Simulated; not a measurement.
**H2Br (doublet): trial inputs and their diagnosis at distance H1–H2 along a hydrogen transfer = 1.061 Å**

1 input is run for H2Br (doublet) as typed; the log has to tell whether the result can be used and what must change.

Method: the settings change from run to run; program: unnamed code, Gaussian basis.

**1. The system**

The geometry derives from fragments relaxed apart (PBE0/def2-TZVP) and kept rigid, so it is no stationary point. A hydrogen atom is moved between rigid fragments. No spin-orbit coupling is included. 

3 atoms, charge 0, spin multiplicity 2.

Atoms are counted from 1 here; the program's logs count them from 0.

Bond lengths: H2–Br3 1.530 Å.

**2. Input 1**

in.yaml reads:

```yaml
crystal:
  periodic: [false, false, false]
  atoms:
    - {symbol: H, position_ang: [0.000000, 0.000000, -1.217333]}
    - {symbol: H, position_ang: [0.000000, 0.000000, -0.156333]}
    - {symbol: Br, position_ang: [0.000000, 0.000000, 1.373667]}
basis:
  gaussian: {orbitals: cc-pVTZ}
magnetization: {spin_polarized: false, initial_magnetization: 1}
correlation: {method: sc_nevpt2, electrons: outside_noble_gas}
accuracy: high
scf: {lower_state_search: off}
```

Launch:

```console
dft run in.yaml --threads 1 --pin off --events-out ev --progress --plain --max-ram 2393MiB
```

What it wrote:

```text
Error: this correlation method needs an active space: name one as the reference
```

Wall time 0.03 s (1 thread of Arm Neoverse N1, shared host).

**Diagnosis.** The run was refused. This method needs an active space and has none. To mend it, add an active_space block.

**3. Summary**

| input | level | ended | cause | time |
| --- | --- | --- | --- | --- |
| 1 | 'sc_nevpt2'/cc-pVTZ | refused | this method needs an active space and has none | 0.03 s |

1 refused.
